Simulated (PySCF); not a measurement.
# C₄HBF₂: core binding energies at several levels of theory, part 3 of 4

PySCF 2.14.0. Atoms count from 0. The steps go on from the part before.

## Step 6: Core-electron binding energies: HF, X2C

Job settings and geometry (Å):

```
{"job": {"kind": "xps", "xc": "HF"}, "charge": 0, "multiplicity": 1}
C      2.883510    -0.363796     1.089878
C      1.711381    -0.213910     0.799844
C      0.393507    -0.046029     0.472475
C     -0.785551     0.098272     0.178534
B     -2.253378     0.281031    -0.190834
F     -2.749597     1.476752    -0.429717
F     -3.063787    -0.752130    -0.283895
H      3.918895    -0.499343     1.345978
```

Level: delta-SCF UKS HF, pcX-2 on the ionised atom, pcseg-1 elsewhere, spin-free X2C.

Standard output:

```text
ground state, core basis on atom 0 (C), 134 functions
  cycle   1  E = -375.66295545  |g| = 6.54e-01
  cycle   2  E = -375.75994785  |g| = 3.09e-01
  cycle   3  E = -375.77676523  |g| = 7.79e-02
  cycle   4  E = -375.77845535  |g| = 1.85e-02
  cycle   5  E = -375.77857105  |g| = 8.20e-03
  cycle   6  E = -375.77859548  |g| = 2.91e-03
  cycle   7  E = -375.77860504  |g| = 1.72e-03
  cycle   8  E = -375.77860915  |g| = 1.15e-03
  cycle   9  E = -375.77861271  |g| = 4.87e-04
  E(ground) = -375.77861271 Eh
hole in C 1s of atom 0
  cycle   1  E = -364.48776372  |g| = 1.49e+00
  cycle   2  E = -364.66085157  |g| = 1.04e+00
  cycle   3  E = -365.05019762  |g| = 1.95e-01
  cycle   4  E = -365.06921519  |g| = 4.93e-02
  cycle   5  E = -365.07163286  |g| = 2.97e-02
  cycle   6  E = -365.07371472  |g| = 2.77e-02
  cycle   7  E = -365.07596539  |g| = 2.66e-02
  cycle   8  E = -365.07913035  |g| = 2.58e-02
  cycle   9  E = -365.08423811  |g| = 2.37e-02
  cycle  10  E = -365.08812834  |g| = 2.16e-02
  cycle  11  E = -365.09149122  |g| = 1.91e-02
  cycle  12  E = -365.09568085  |g| = 9.90e-03
  cycle  13  E = -365.09570540  |g| = 8.51e-03
  cycle  14  E = -365.09486316  |g| = 1.22e-02
  cycle  15  E = -365.09582386  |g| = 3.54e-03
  cycle  16  E = -365.09587407  |g| = 1.60e-03
  cycle  17  E = -365.09588995  |g| = 6.44e-04
  cycle  18  E = -365.09588553  |g| = 1.08e-03
  cycle  19  E = -365.09589198  |g| = 3.11e-04
  E(ion) = -365.09589198 Eh   <S^2> = 1.7804   hole on atom = 1.000   binding energy = 290.692 eV
ground state, core basis on atom 1 (C), 134 functions
  cycle   1  E = -375.78099713  |g| = 2.91e-02
  cycle   2  E = -375.78109235  |g| = 1.14e-02
  cycle   3  E = -375.78111556  |g| = 6.94e-03
  cycle   4  E = -375.78112735  |g| = 7.15e-04
  cycle   5  E = -375.78112756  |g| = 3.78e-04
  E(ground) = -375.78112756 Eh
hole in C 1s of atom 1
  cycle   1  E = -364.49065406  |g| = 1.50e+00
  cycle   2  E = -364.70060157  |g| = 9.74e-01
  cycle   3  E = -365.01929368  |g| = 2.41e-01
  cycle   4  E = -365.04380285  |g| = 6.70e-02
  cycle   5  E = -365.04676597  |g| = 2.87e-02
  cycle   6  E = -365.04846955  |g| = 2.69e-02
  cycle   7  E = -365.05072208  |g| = 2.66e-02
  cycle   8  E = -365.05239528  |g| = 2.67e-02
  cycle   9  E = -365.05099991  |g| = 2.64e-02
  cycle  10  E = -365.04562464  |g| = 2.32e-02
[... 30 cycles left out ...]
  cycle  41  E = -365.03637275  |g| = 1.77e-02
  cycle  42  E = -365.03624013  |g| = 1.79e-02
  cycle  43  E = -365.03573751  |g| = 1.88e-02
  cycle  44  E = -365.03530659  |g| = 1.96e-02
  cycle  45  E = -365.03521282  |g| = 1.96e-02
  cycle  46  E = -365.03655542  |g| = 1.73e-02
  cycle  47  E = -365.03564252  |g| = 1.81e-02
  cycle  48  E = -365.04319237  |g| = 2.47e-02
  cycle  49  E = -365.03457122  |g| = 2.55e-02
  cycle  50  E = -365.03634818  |g| = 1.91e-02
hole again with damping 0.5
  cycle   1  E = -364.49065406  |g| = 1.50e+00
  cycle   2  E = -364.70060157  |g| = 9.74e-01
  cycle   3  E = -365.04059908  |g| = 9.69e-02
  cycle   4  E = -365.04417125  |g| = 4.62e-02
  cycle   5  E = -365.04536140  |g| = 3.40e-02
  cycle   6  E = -365.04720259  |g| = 2.78e-02
  cycle   7  E = -365.04906374  |g| = 2.68e-02
  cycle   8  E = -365.05221315  |g| = 2.66e-02
  cycle   9  E = -365.05236436  |g| = 2.67e-02
  cycle  10  E = -365.05024215  |g| = 2.59e-02
[... 60 cycles left out ...]
  cycle  71  E = -365.03883393  |g| = 2.09e-02
  cycle  72  E = -365.03894825  |g| = 2.06e-02
  cycle  73  E = -365.03896694  |g| = 2.11e-02
  cycle  74  E = -365.03867006  |g| = 2.28e-02
  cycle  75  E = -365.03574673  |g| = 2.16e-02
  cycle  76  E = -365.03847946  |g| = 1.89e-02
  cycle  77  E = -365.03786162  |g| = 1.42e-02
  cycle  78  E = -365.04075300  |g| = 2.28e-02
  cycle  79  E = -365.03954329  |g| = 2.07e-02
  cycle  80  E = -365.03704948  |g| = 2.07e-02
hole again, all orbitals by overlap
  cycle   1  E = -364.49065406  |g| = 1.50e+00
  cycle   2  E = -364.70060157  |g| = 9.74e-01
  cycle   3  E = -365.04059908  |g| = 9.69e-02
  cycle   4  E = -365.04417125  |g| = 4.62e-02
  cycle   5  E = -365.04536140  |g| = 3.40e-02
  cycle   6  E = -365.04720259  |g| = 2.78e-02
  cycle   7  E = -365.04906374  |g| = 2.68e-02
  cycle   8  E = -365.05221315  |g| = 2.66e-02
  cycle   9  E = -365.05236436  |g| = 2.67e-02
  cycle  10  E = -365.05024215  |g| = 2.59e-02
[... 60 cycles left out ...]
  cycle  71  E = -365.03883393  |g| = 2.09e-02
  cycle  72  E = -365.03894825  |g| = 2.06e-02
  cycle  73  E = -365.03896694  |g| = 2.11e-02
  cycle  74  E = -365.03867006  |g| = 2.28e-02
  cycle  75  E = -365.03574673  |g| = 2.16e-02
  cycle  76  E = -365.03847946  |g| = 1.89e-02
  cycle  77  E = -365.03786162  |g| = 1.42e-02
  cycle  78  E = -365.04075300  |g| = 2.28e-02
  cycle  79  E = -365.03954329  |g| = 2.07e-02
  cycle  80  E = -365.03704948  |g| = 2.07e-02
  E(ion) = -365.03704948 Eh   <S^2> = 1.1031   hole on atom = 1.000   binding energy = 292.361 eV
ground state, core basis on atom 2 (C), 134 functions
  cycle   1  E = -375.78076456  |g| = 3.24e-02
  cycle   2  E = -375.78090524  |g| = 6.07e-03
  cycle   3  E = -375.78091587  |g| = 3.01e-03
  cycle   4  E = -375.78091809  |g| = 7.61e-04
  cycle   5  E = -375.78091826  |g| = 4.34e-04
  E(ground) = -375.78091826 Eh
hole in C 1s of atom 2
  cycle   1  E = -364.47764801  |g| = 1.50e+00
  cycle   2  E = -364.66515966  |g| = 1.01e+00
  cycle   3  E = -365.01093566  |g| = 2.45e-01
  cycle   4  E = -365.03649240  |g| = 6.81e-02
  cycle   5  E = -365.03965680  |g| = 2.96e-02
  cycle   6  E = -365.04167079  |g| = 2.85e-02
  cycle   7  E = -365.04392803  |g| = 2.88e-02
  cycle   8  E = -365.04113191  |g| = 2.77e-02
  cycle   9  E = -365.03338269  |g| = 2.38e-02
  cycle  10  E = -365.03181644  |g| = 1.84e-02
[... 30 cycles left out ...]
  cycle  41  E = -365.03006348  |g| = 9.84e-03
  cycle  42  E = -365.02944385  |g| = 1.03e-02
  cycle  43  E = -365.03005599  |g| = 1.00e-02
  cycle  44  E = -365.03004924  |g| = 9.67e-03
  cycle  45  E = -365.02960036  |g| = 9.87e-03
  cycle  46  E = -365.03203226  |g| = 1.32e-02
  cycle  47  E = -365.02802092  |g| = 1.33e-02
  cycle  48  E = -365.02818021  |g| = 1.27e-02
  cycle  49  E = -365.02796543  |g| = 1.31e-02
  cycle  50  E = -365.02821395  |g| = 1.30e-02
hole again with damping 0.5
  cycle   1  E = -364.47764801  |g| = 1.50e+00
  cycle   2  E = -364.66515966  |g| = 1.01e+00
  cycle   3  E = -365.03317181  |g| = 9.48e-02
  cycle   4  E = -365.03682345  |g| = 4.68e-02
  cycle   5  E = -365.03810547  |g| = 3.49e-02
  cycle   6  E = -365.04015606  |g| = 2.91e-02
  cycle   7  E = -365.04225152  |g| = 2.87e-02
  cycle   8  E = -365.04436414  |g| = 2.91e-02
  cycle   9  E = -365.04034162  |g| = 2.74e-02
  cycle  10  E = -365.03319425  |g| = 2.21e-02
[... 60 cycles left out ...]
  cycle  71  E = -365.02924609  |g| = 1.07e-02
  cycle  72  E = -365.02972865  |g| = 1.05e-02
  cycle  73  E = -365.02954786  |g| = 1.05e-02
  cycle  74  E = -365.02594283  |g| = 1.82e-02
  cycle  75  E = -365.02660334  |g| = 1.74e-02
  cycle  76  E = -365.02786398  |g| = 1.36e-02
  cycle  77  E = -365.02740199  |g| = 1.47e-02
  cycle  78  E = -365.02789273  |g| = 1.35e-02
  cycle  79  E = -365.02776546  |g| = 1.28e-02
  cycle  80  E = -365.02934269  |g| = 9.18e-03
hole again, all orbitals by overlap
  cycle   1  E = -364.47764801  |g| = 1.50e+00
  cycle   2  E = -364.66515966  |g| = 1.01e+00
  cycle   3  E = -365.03317181  |g| = 9.48e-02
  cycle   4  E = -365.03682345  |g| = 4.68e-02
  cycle   5  E = -365.03810547  |g| = 3.49e-02
  cycle   6  E = -365.04015606  |g| = 2.91e-02
  cycle   7  E = -365.04225152  |g| = 2.87e-02
  cycle   8  E = -365.04436414  |g| = 2.91e-02
  cycle   9  E = -365.04034162  |g| = 2.74e-02
  cycle  10  E = -365.03319425  |g| = 2.21e-02
[... 60 cycles left out ...]
  cycle  71  E = -365.02924609  |g| = 1.07e-02
  cycle  72  E = -365.02972865  |g| = 1.05e-02
  cycle  73  E = -365.02954786  |g| = 1.05e-02
  cycle  74  E = -365.02594283  |g| = 1.82e-02
  cycle  75  E = -365.02660334  |g| = 1.74e-02
  cycle  76  E = -365.02786398  |g| = 1.36e-02
  cycle  77  E = -365.02740199  |g| = 1.47e-02
  cycle  78  E = -365.02789273  |g| = 1.35e-02
  cycle  79  E = -365.02776546  |g| = 1.28e-02
  cycle  80  E = -365.02934269  |g| = 9.18e-03
  E(ion) = -365.02934269 Eh   <S^2> = 1.0393   hole on atom = 1.000   binding energy = 292.565 eV
ground state, core basis on atom 3 (C), 134 functions
  cycle   1  E = -375.77956823  |g| = 2.82e-02
  cycle   2  E = -375.77963194  |g| = 1.22e-02
  cycle   3  E = -375.77965999  |g| = 6.64e-03
  cycle   4  E = -375.77967020  |g| = 5.96e-04
  cycle   5  E = -375.77967029  |g| = 3.21e-04
  E(ground) = -375.77967029 Eh
hole in C 1s of atom 3
  cycle   1  E = -364.51376977  |g| = 1.50e+00
  cycle   2  E = -364.69337785  |g| = 1.03e+00
  cycle   3  E = -365.07194093  |g| = 1.99e-01
  cycle   4  E = -365.09094464  |g| = 4.87e-02
  cycle   5  E = -365.09304887  |g| = 2.72e-02
  cycle   6  E = -365.09467273  |g| = 2.46e-02
  cycle   7  E = -365.09660111  |g| = 2.29e-02
  cycle   8  E = -365.09944344  |g| = 2.13e-02
  cycle   9  E = -365.10379163  |g| = 1.87e-02
  cycle  10  E = -365.10593552  |g| = 1.61e-02
  cycle  11  E = -365.10764895  |g| = 1.44e-02
  cycle  12  E = -365.11054185  |g| = 7.75e-03
  cycle  13  E = -365.11075643  |g| = 4.84e-03
  cycle  14  E = -365.11050787  |g| = 6.64e-03
  cycle  15  E = -365.11083404  |g| = 1.22e-03
  cycle  16  E = -365.11083895  |g| = 1.06e-03
  cycle  17  E = -365.11084323  |g| = 6.96e-04
  cycle  18  E = -365.11084209  |g| = 7.63e-04
  cycle  19  E = -365.11084608  |g| = 1.72e-04
  E(ion) = -365.11084608 Eh   <S^2> = 1.5981   hole on atom = 1.000   binding energy = 290.313 eV
ground state, core basis on atom 4 (B), 134 functions
  cycle   1  E = -375.78031194  |g| = 3.89e-02
  cycle   2  E = -375.78055378  |g| = 9.52e-03
  cycle   3  E = -375.78056938  |g| = 4.51e-03
  cycle   4  E = -375.78057342  |g| = 8.55e-04
  cycle   5  E = -375.78057363  |g| = 4.42e-04
  E(ground) = -375.78057363 Eh
hole in B 1s of atom 4
  cycle   1  E = -368.02864944  |g| = 1.15e+00
  cycle   2  E = -368.17132691  |g| = 6.90e-01
  cycle   3  E = -368.36922584  |g| = 2.32e-01
  cycle   4  E = -368.39672909  |g| = 6.04e-02
  cycle   5  E = -368.39902022  |g| = 2.25e-02
  cycle   6  E = -368.39986563  |g| = 1.40e-02
  cycle   7  E = -368.40035997  |g| = 1.05e-02
  cycle   8  E = -368.40089594  |g| = 9.84e-03
  cycle   9  E = -368.40131266  |g| = 9.82e-03
  cycle  10  E = -368.40108558  |g| = 9.67e-03
[... 5 cycles left out ...]
  cycle  16  E = -368.39893433  |g| = 6.15e-03
  cycle  17  E = -368.39936303  |g| = 5.51e-03
  cycle  18  E = -368.40000016  |g| = 4.92e-03
  cycle  19  E = -368.40059060  |g| = 3.41e-03
  cycle  20  E = -368.40047402  |g| = 2.86e-03
  cycle  21  E = -368.40054758  |g| = 1.23e-03
  cycle  22  E = -368.40054346  |g| = 7.48e-04
  cycle  23  E = -368.40054290  |g| = 5.73e-04
  cycle  24  E = -368.40054179  |g| = 5.66e-04
  cycle  25  E = -368.40054519  |g| = 2.88e-04
  E(ion) = -368.40054519 Eh   <S^2> = 1.0198   hole on atom = 1.000   binding energy = 200.821 eV
ground state, core basis on atom 5 (F), 134 functions
  cycle   1  E = -375.83023505  |g| = 3.92e-02
  cycle   2  E = -375.83032741  |g| = 1.03e-02
  cycle   3  E = -375.83034019  |g| = 5.26e-03
  cycle   4  E = -375.83034515  |g| = 8.69e-04
  cycle   5  E = -375.83034534  |g| = 4.31e-04
  E(ground) = -375.83034534 Eh
hole in F 1s of atom 5
  cycle   1  E = -349.47938880  |g| = 2.56e+00
  cycle   2  E = -350.15113650  |g| = 1.14e+00
  cycle   3  E = -350.35834713  |g| = 8.35e-02
  cycle   4  E = -350.36010687  |g| = 3.03e-02
  cycle   5  E = -350.36047615  |g| = 1.36e-02
  cycle   6  E = -350.36060187  |g| = 5.06e-03
  cycle   7  E = -350.36062266  |g| = 2.21e-03
  cycle   8  E = -350.36062928  |g| = 9.89e-04
  cycle   9  E = -350.36063322  |g| = 6.90e-04
  cycle  10  E = -350.36063548  |g| = 5.61e-04
  cycle  11  E = -350.36063742  |g| = 5.00e-04
  E(ion) = -350.36063742 Eh   <S^2> = 0.7604   hole on atom = 1.000   binding energy = 693.066 eV
```

Wall time 80 s (1 thread of Arm Neoverse V2, shared host); peak memory 0.47 GiB.

**What went wrong.** The run did not converge. Numbers from the part that failed are no properties of the molecule.

## Step 7: Core holes by ΔSCF: SCAN, X2C

The job, as its differences from that of step 6:

```diff
@@ -1,2 +1,2 @@
-{"job": {"kind": "xps", "xc": "HF"}, "charge": 0, "multiplicity": 1}
+{"job": {"kind": "xps", "basis": "pcX-1"}, "charge": 0, "multiplicity": 1}
 C      2.883510    -0.363796     1.089878
```

With the program's defaults for keys left out, this is: delta-SCF UKS SCAN, pcX-1 on the ionised atom, pcseg-1 elsewhere, spin-free X2C.

Standard output:

```text
ground state, core basis on atom 0 (C), 113 functions
  cycle   1  E = -377.50972440  |g| = 6.42e-01
  cycle   2  E = -377.41888613  |g| = 9.91e-01
  cycle   3  E = -377.57979273  |g| = 1.74e-01
  cycle   4  E = -377.58474154  |g| = 1.10e-01
  cycle   5  E = -377.58843753  |g| = 1.99e-02
  cycle   6  E = -377.58852807  |g| = 7.37e-03
  cycle   7  E = -377.58853317  |g| = 6.03e-03
  cycle   8  E = -377.58854217  |g| = 6.70e-04
  cycle   9  E = -377.58854224  |g| = 2.71e-04
  E(ground) = -377.58606832 Eh
hole in C 1s of atom 0
  cycle   1  E = -366.29759479  |g| = 1.50e+00
  cycle   2  E = -363.96452566  |g| = 2.35e+00
  cycle   3  E = -366.22498216  |g| = 1.04e+00
  cycle   4  E = -366.72405929  |g| = 5.04e-01
  cycle   5  E = -366.76030962  |g| = 4.77e-01
  cycle   6  E = -366.88020949  |g| = 9.74e-02
  cycle   7  E = -366.88399426  |g| = 5.41e-02
  cycle   8  E = -366.88557040  |g| = 1.21e-02
  cycle   9  E = -366.88597411  |g| = 9.60e-03
  cycle  10  E = -366.88633489  |g| = 7.88e-03
  cycle  11  E = -366.88658019  |g| = 7.66e-03
  cycle  12  E = -366.88675795  |g| = 3.02e-03
  cycle  13  E = -366.88678879  |g| = 1.59e-03
  cycle  14  E = -366.88680501  |g| = 7.89e-04
  cycle  15  E = -366.88680771  |g| = 7.86e-04
  cycle  16  E = -366.88680720  |g| = 4.72e-04
  E(ion) = -366.88343489 Eh   <S^2> = 0.9436   hole on atom = 1.000   binding energy = 291.233 eV
ground state, core basis on atom 1 (C), 113 functions
  cycle   1  E = -377.58741252  |g| = 6.03e-02
  cycle   2  E = -377.57956759  |g| = 1.74e-01
  cycle   3  E = -377.58821125  |g| = 1.81e-02
  cycle   4  E = -377.58828941  |g| = 1.10e-02
  cycle   5  E = -377.58831509  |g| = 5.39e-03
  cycle   6  E = -377.58832395  |g| = 5.96e-04
  cycle   7  E = -377.58832277  |g| = 2.36e-04
  E(ground) = -377.58596540 Eh
hole in C 1s of atom 1
  cycle   1  E = -366.29032714  |g| = 1.51e+00
  cycle   2  E = -365.09943668  |g| = 2.02e+00
  cycle   3  E = -366.46817366  |g| = 8.45e-01
  cycle   4  E = -366.69158224  |g| = 5.19e-01
  cycle   5  E = -366.80505088  |g| = 2.89e-01
  cycle   6  E = -366.84057308  |g| = 1.48e-01
  cycle   7  E = -366.85502597  |g| = 3.00e-02
  cycle   8  E = -366.85586276  |g| = 1.70e-02
  cycle   9  E = -366.85640413  |g| = 1.32e-02
  cycle  10  E = -366.85702030  |g| = 1.05e-02
  cycle  11  E = -366.85763597  |g| = 7.68e-03
  cycle  12  E = -366.85803371  |g| = 4.29e-03
  cycle  13  E = -366.85813185  |g| = 2.68e-03
  cycle  14  E = -366.85814570  |g| = 2.51e-03
  cycle  15  E = -366.85815362  |g| = 1.22e-03
  cycle  16  E = -366.85815656  |g| = 8.43e-04
  cycle  17  E = -366.85815826  |g| = 8.98e-04
  cycle  18  E = -366.85815796  |g| = 5.09e-04
  cycle  19  E = -366.85815984  |g| = 1.93e-04
  E(ion) = -366.85404682 Eh   <S^2> = 0.9915   hole on atom = 1.000   binding energy = 292.030 eV
ground state, core basis on atom 2 (C), 113 functions
  cycle   1  E = -377.58743631  |g| = 4.44e-02
  cycle   2  E = -377.58542932  |g| = 9.47e-02
  cycle   3  E = -377.58757975  |g| = 3.01e-02
  cycle   4  E = -377.58788531  |g| = 5.14e-03
  cycle   5  E = -377.58789003  |g| = 2.42e-03
  cycle   6  E = -377.58789122  |g| = 9.79e-04
  cycle   7  E = -377.58789178  |g| = 2.57e-04
  E(ground) = -377.58560718 Eh
hole in C 1s of atom 2
  cycle   1  E = -366.28355051  |g| = 1.51e+00
  cycle   2  E = -365.10135418  |g| = 2.04e+00
  cycle   3  E = -366.50482298  |g| = 8.45e-01
  cycle   4  E = -366.75154162  |g| = 4.19e-01
  cycle   5  E = -366.79975160  |g| = 3.01e-01
  cycle   6  E = -366.83866792  |g| = 1.55e-01
  cycle   7  E = -366.85446084  |g| = 3.15e-02
  cycle   8  E = -366.85529076  |g| = 1.64e-02
  cycle   9  E = -366.85575445  |g| = 1.27e-02
  cycle  10  E = -366.85637582  |g| = 1.03e-02
  cycle  11  E = -366.85700496  |g| = 7.75e-03
  cycle  12  E = -366.85745709  |g| = 4.75e-03
  cycle  13  E = -366.85754335  |g| = 3.07e-03
  cycle  14  E = -366.85758373  |g| = 3.27e-03
  cycle  15  E = -366.85759295  |g| = 1.46e-03
  cycle  16  E = -366.85759349  |g| = 1.59e-03
  cycle  17  E = -366.85759642  |g| = 7.82e-04
  cycle  18  E = -366.85759665  |g| = 8.73e-04
  cycle  19  E = -366.85759751  |g| = 4.39e-04
  E(ion) = -366.85371863 Eh   <S^2> = 1.0097   hole on atom = 1.000   binding energy = 292.030 eV
ground state, core basis on atom 3 (C), 113 functions
  cycle   1  E = -377.58701946  |g| = 6.33e-02
  cycle   2  E = -377.57857070  |g| = 1.84e-01
  cycle   3  E = -377.58786778  |g| = 1.79e-02
  cycle   4  E = -377.58794706  |g| = 1.12e-02
  cycle   5  E = -377.58798024  |g| = 4.47e-03
  cycle   6  E = -377.58798394  |g| = 8.03e-04
  cycle   7  E = -377.58798430  |g| = 1.66e-04
  E(ground) = -377.58581033 Eh
hole in C 1s of atom 3
  cycle   1  E = -366.31582149  |g| = 1.51e+00
  cycle   2  E = -363.86510962  |g| = 2.43e+00
  cycle   3  E = -366.26353620  |g| = 1.02e+00
  cycle   4  E = -366.74106902  |g| = 4.91e-01
  cycle   5  E = -366.78577448  |g| = 4.55e-01
  cycle   6  E = -366.89537685  |g| = 9.07e-02
  cycle   7  E = -366.89848109  |g| = 5.10e-02
  cycle   8  E = -366.89990824  |g| = 1.14e-02
  cycle   9  E = -366.90020259  |g| = 1.01e-02
  cycle  10  E = -366.90043164  |g| = 7.97e-03
  cycle  11  E = -366.90070353  |g| = 5.80e-03
  cycle  12  E = -366.90087636  |g| = 3.66e-03
  cycle  13  E = -366.90091773  |g| = 1.47e-03
  cycle  14  E = -366.90092999  |g| = 8.95e-04
  cycle  15  E = -366.90093179  |g| = 3.26e-04
  E(ion) = -366.89730166 Eh   <S^2> = 0.9140   hole on atom = 1.000   binding energy = 290.849 eV
ground state, core basis on atom 4 (B), 113 functions
  cycle   1  E = -377.58581505  |g| = 4.14e-02
  cycle   2  E = -377.58196206  |g| = 1.17e-01
  cycle   3  E = -377.58614625  |g| = 1.31e-02
  cycle   4  E = -377.58618110  |g| = 9.51e-03
  cycle   5  E = -377.58620110  |g| = 2.86e-03
  cycle   6  E = -377.58620474  |g| = 7.28e-04
  cycle   7  E = -377.58620349  |g| = 2.15e-04
  E(ground) = -377.58471603 Eh
hole in B 1s of atom 4
  cycle   1  E = -369.85017913  |g| = 1.16e+00
  cycle   2  E = -366.95596882  |g| = 2.31e+00
  cycle   3  E = -369.57131802  |g| = 9.38e-01
  cycle   4  E = -370.01237786  |g| = 5.96e-01
  cycle   5  E = -370.19580175  |g| = 2.71e-01
  cycle   6  E = -370.20981607  |g| = 2.36e-01
  cycle   7  E = -370.23940217  |g| = 5.81e-02
  cycle   8  E = -370.24133538  |g| = 3.02e-02
  cycle   9  E = -370.24183269  |g| = 1.09e-02
  cycle  10  E = -370.24199089  |g| = 8.15e-03
  cycle  11  E = -370.24211811  |g| = 5.62e-03
  cycle  12  E = -370.24218211  |g| = 2.92e-03
  cycle  13  E = -370.24220033  |g| = 1.37e-03
  cycle  14  E = -370.24220477  |g| = 1.51e-03
  cycle  15  E = -370.24220636  |g| = 5.76e-04
  cycle  16  E = -370.24220682  |g| = 6.35e-04
  cycle  17  E = -370.24220750  |g| = 3.28e-04
  E(ion) = -370.24421711 Eh   <S^2> = 0.9057   hole on atom = 1.000   binding energy = 199.745 eV
ground state, core basis on atom 5 (F), 113 functions
  cycle   1  E = -377.58237958  |g| = 3.56e-02
  cycle   2  E = -377.58214072  |g| = 3.21e-02
  cycle   3  E = -377.58191757  |g| = 4.08e-02
  cycle   4  E = -377.58242623  |g| = 7.33e-03
  cycle   5  E = -377.58243292  |g| = 2.23e-03
  cycle   6  E = -377.58243592  |g| = 1.00e-03
  cycle   7  E = -377.58243444  |g| = 1.34e-04
  E(ground) = -377.58253783 Eh
hole in F 1s of atom 5
  cycle   1  E = -351.20505092  |g| = 2.57e+00
  cycle   2  E = -350.44881187  |g| = 2.31e+00
  cycle   3  E = -351.21548508  |g| = 1.07e+00
  cycle   4  E = -351.47417188  |g| = 9.48e-01
  cycle   5  E = -352.04652654  |g| = 2.28e-01
  cycle   6  E = -352.00989705  |g| = 3.47e-01
  cycle   7  E = -352.07682785  |g| = 6.00e-02
  cycle   8  E = -352.07859226  |g| = 1.49e-02
  cycle   9  E = -352.07869493  |g| = 3.96e-03
  cycle  10  E = -352.07870548  |g| = 1.48e-03
  cycle  11  E = -352.07870568  |g| = 7.82e-04
  cycle  12  E = -352.07870671  |g| = 3.59e-04
  E(ion) = -352.08641681 Eh   <S^2> = 0.7562   hole on atom = 1.000   binding energy = 693.785 eV
```

It took 20 s on 1 thread of Arm Neoverse V2, shared host; peak memory 0.47 GiB.

Binding energies by hole, beside the orbital energy of the ground state; the difference holds orbital relaxation and, for a density functional, its self-interaction error:

```tsv
hole	stands for	environment	ΔSCF (eV)	−ε (eV)	⟨S²⟩
C1s on C0	C0	terminal alkyne carbon	291.23 (doubtful)	274.9	0.944
C1s on C1	C1	alkyne carbon	292.03 (doubtful)	275.1	0.992
C1s on C2	C2	alkyne carbon	292.03 (doubtful)	275.2	1.010
C1s on C3	C3	alkyne carbon	290.85 (doubtful)	274.4	0.914
B1s on B4	B4	boron bonded to C, 2 F	199.75 (doubtful)	183.6	0.906
F1s on F5	F5, F6	fluorine bonded to B	693.78	667.2	0.756
```

Each hole run stands for the others of its class of like atoms.

Doubtful: the ion did not converge, its hole moved, or its ⟨S²⟩ is well above 0.75.

[end of part 3 of 4]
